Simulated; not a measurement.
# YSe: a trial structure relaxed, part 3 of 3

Where does YSe go from the start given, GeS type (Pnma, No. 62)?

DFT PBE, scalar-relativistic, plane waves, PAW.

### 4 Relaxing cell and atoms

File input.yaml:

```yaml
crystal:
  lattice:
    - [0.0, 2.883808236, 2.883808236]
    - [2.883808236, 0.0, 2.883808236]
    - [2.883808236, 2.883808236, 0.0]
  atoms:
    - { symbol: "Y", position: [0.0, 0.0, 0.0] }
    - { symbol: Se, position: [0.5, 0.5, 0.5] }
basis:
  ecutwfc: 420
kpoints:
  mp_grid: { grid: [16, 16, 16] }
hamiltonian:
  xc: pbe
scf:
  occupations: { method: gaussian, width: 0.1 }
output:
  forces: true
  stress: true
  eigenvalues: true
relax:
  adjacent_minimum: "off"
  f_tol: 0.01
  max_steps: 80
  cell: { stress_tol: 0.05 }
```

The run is started by

```sh
$ dft run input.yaml --threads 1 --pin off --max-ram 2560MiB --backend cpu --events-out ev --progress --plain --runs-dir out
```

Output, shortened:

```text
Warning: RAYON_NUM_THREADS=1 ignored (pool sized by the plan → 1); use --threads N
[...]
Pseudopotentials: kind: paw
Pseudopotential: Y, paw, valence charge 11, recommended cutoff 420 eV (normal), Y.paw
Pseudopotential: Se, paw, valence charge 16, recommended cutoff 420 eV (normal), Se.paw
Functional definition: PBE
[...]
Crystal: 2 atoms, lattice volume = 47.966 Å³
[...]
  F+E_penalty+E_count = -9321.30933116 eV   max|allowed force component| = 1.348e-30 eV/Å   (the final SCF, on the basis selected at the relaxed cell)
  cell:  # Å, volume = 48.0245 Å³
    - [-4.0762976263164716e-34, 2.8849898659054634, 2.8849898659054634]
    - [2.8849898659054634, 3.0572232197373543e-34, 2.8849898659054634]
    - [2.8849898659054634, 2.8849898659054634, -1.0190744065791172e-34]
  atoms:
    - { symbol: Y, position: [1.1962127980963967e-48, -1.7300598319575987e-48, -1.749831944322828e-48] }
    - { symbol: Se, position: [0.5, 0.5, 0.5] }
```

Wall time 27 s (1 thread of Arm Neoverse V2, shared host); peak memory 0.41 GiB.

Relaxation path:

| step | E - E(step 1) (eV/cell) | largest force component (eV/Å) | pressure (GPa) | volume (Å³) |
| --- | --- | --- | --- | --- |
| 1 | 0.0000 | 0.0000 | 0.10 | 47.97 |
| 2 | 0.0000 | 0.0000 | -0.11 | 48.09 |
| 3 | 0.0000 | 0.0000 | 0.00 | 48.02 |
| 4 | 0.0000 | 0.0000 | 0.00 | 48.02 |

Step 1 is the start. Step 4 repeats the geometry before it on a plane-wave basis chosen anew for that cell, so its energy need not be comparable with the rows above. Step 2 was tried and not accepted.

Lengths and angles in the start's conventional setting:

|  | before | after | change |
| --- | --- | --- | --- |
| a (Å) | 5.768 | 5.770 | 0.0 % |
| b (Å) | 5.768 | 5.770 | 0.0 % |
| c (Å) | 5.768 | 5.770 | 0.0 % |
| volume (Å³/atom) | 23.98 | 24.01 | +0.1 % |
| shortest distance (Å) | 2.884 | 2.885 | 0.0 % |
| space group (0.01 Å) | Fm-3m | Fm-3m | same |

Forces and stress were held to the start's 48 operations: a distortion of lower symmetry was not tested.

### 5 Variant: starting moments, spin_polarized true

File input.yaml:

```yaml
crystal:
  lattice:
    - [0.0, 2.8849898659, 2.8849898659]
    - [2.8849898659, 0.0, 2.8849898659]
    - [2.8849898659, 2.8849898659, 0.0]
  atoms:
    - { symbol: "Y", position: [0.0, 0.0, 0.0], spin: 2.0 }
    - { symbol: Se, position: [0.5, 0.5, 0.5], spin: 2.0 }
basis:
  ecutwfc: 420
kpoints:
  mp_grid: { grid: [16, 16, 16] }
hamiltonian:
  xc: pbe
scf:
  occupations: { method: gaussian, width: 0.1 }
output:
  forces: true
  eigenvalues: true
  stress: true
magnetization:
  spin_polarized: true
```

The run is started by

```sh
$ dft run input.yaml --threads 1 --pin off --max-ram 2560MiB --backend cpu --events-out ev --progress --plain --runs-dir out
```

Output, shortened:

```text
Warning: where an SCF of this run starts from atoms to list the orders of its open shells, Y (site 0, from 0) starts with 1.00 μB on its 4d shell, in the place of the 2.00 μB that the deck gives it: its open shells can hold no more by Hund's first rule. To start from spheres of the given [...]
Warning: RAYON_NUM_THREADS=1 ignored (pool sized by the plan → 1); use --threads N
[...]
[... 4 set-up lines as earlier in the session ...]
[...]
Crystal: 2 atoms, lattice volume = 48.025 Å³
[...]
WARN: the starting moments were not kept: the SCF closed with an absolute magnetisation of 1.5e-5 μB, where they sum to 4 μB in size (2 sites). That is at most 0.1 of that sum. Measured as dr2_m measures the in/out step, that magnetisation stands 1.5e-11 eV from none, at or under the [...]
Free energy (F): -9321.309331 eV
[...]
E sigma→0 (E₀):  -9321.306898 eV
Entropy (-TS):   -0.004867 eV (-2.433 meV/atom)
Fermi energy:    12.604166 eV
[...]
--- Forces (eV/Å), atoms counted from 1 ---
  atom   1  Y     -0.00000000     0.00000000     0.00000000
  atom   2  Se     0.00000000     0.00000000     0.00000000
[...]
--- Stress (GPa, compression-positive) ---
       -0.000275       0.000000      -0.000000
        0.000000      -0.000275       0.000000
        0.000000       0.000000      -0.000275
  P = ⅓ Tr σ = -0.0003 GPa (-0.003 kbar)
--- Band table (eV; the first three rows and the last of 290) ---
  k-point 0 ↑: bands = ["-36.4385", "-36.4385", "-36.4276", "-36.4276", "-36.4276", "-31.1290", "-11.0951", "-11.0951", "-11.0951", "-2.5271", "9.5453", "9.5453", "9.5453", "12.3973", "12.3973", "12.3973", "13.1487", "13.1487", "13.2025", "18.7452"]
[...]
```

It took 17 s on 1 thread of Arm Neoverse V2, shared host; peak memory 0.49 GiB.

| run | ending | energy change | pressure (GPa) | gap (eV) | force (eV/Å) | cycles | time |
| --- | --- | --- | --- | --- | --- | --- | --- |
| step 4 | converged | 0 | 0.0 | 0.00 | 0.00 | - | 27 s |
| variant | converged | 0.0 meV/atom | 0.0 | 0.00 | 0.00 | 10 | 17 s |

With the changed spin polarisation the energy stays within 0.5 meV/atom: no moment survives, so both runs end on the same non-magnetic state.

### 6 Results

The summary covers parts 1 to 3. Changes of volume or cell count from the first structure of part 1.

Formation energies count from the elements, computed with the same settings in runs not shown here.

```
                          quantity                                                                      value
               cell (conventional)  a = 5.770 Å, b = 5.770 Å, c = 5.770 Å, α = 90.00°, β = 90.00°, γ = 90.00°
                       space group                                                            Fm-3m (No. 225)
                            volume                                                              24.01 Å³/atom
                   gap on the mesh                                                               none (metal)
formation energy from the elements                                                             -1.779 eV/atom
```

The structure ended in another space group than at the start: Pnma to Fm-3m. With -1.78 eV/atom it lies under the elements, which doesn't yet make it stable against other compounds of them. Spin polarisation is off in the runs that give these values; a magnetic solution could lie lower.
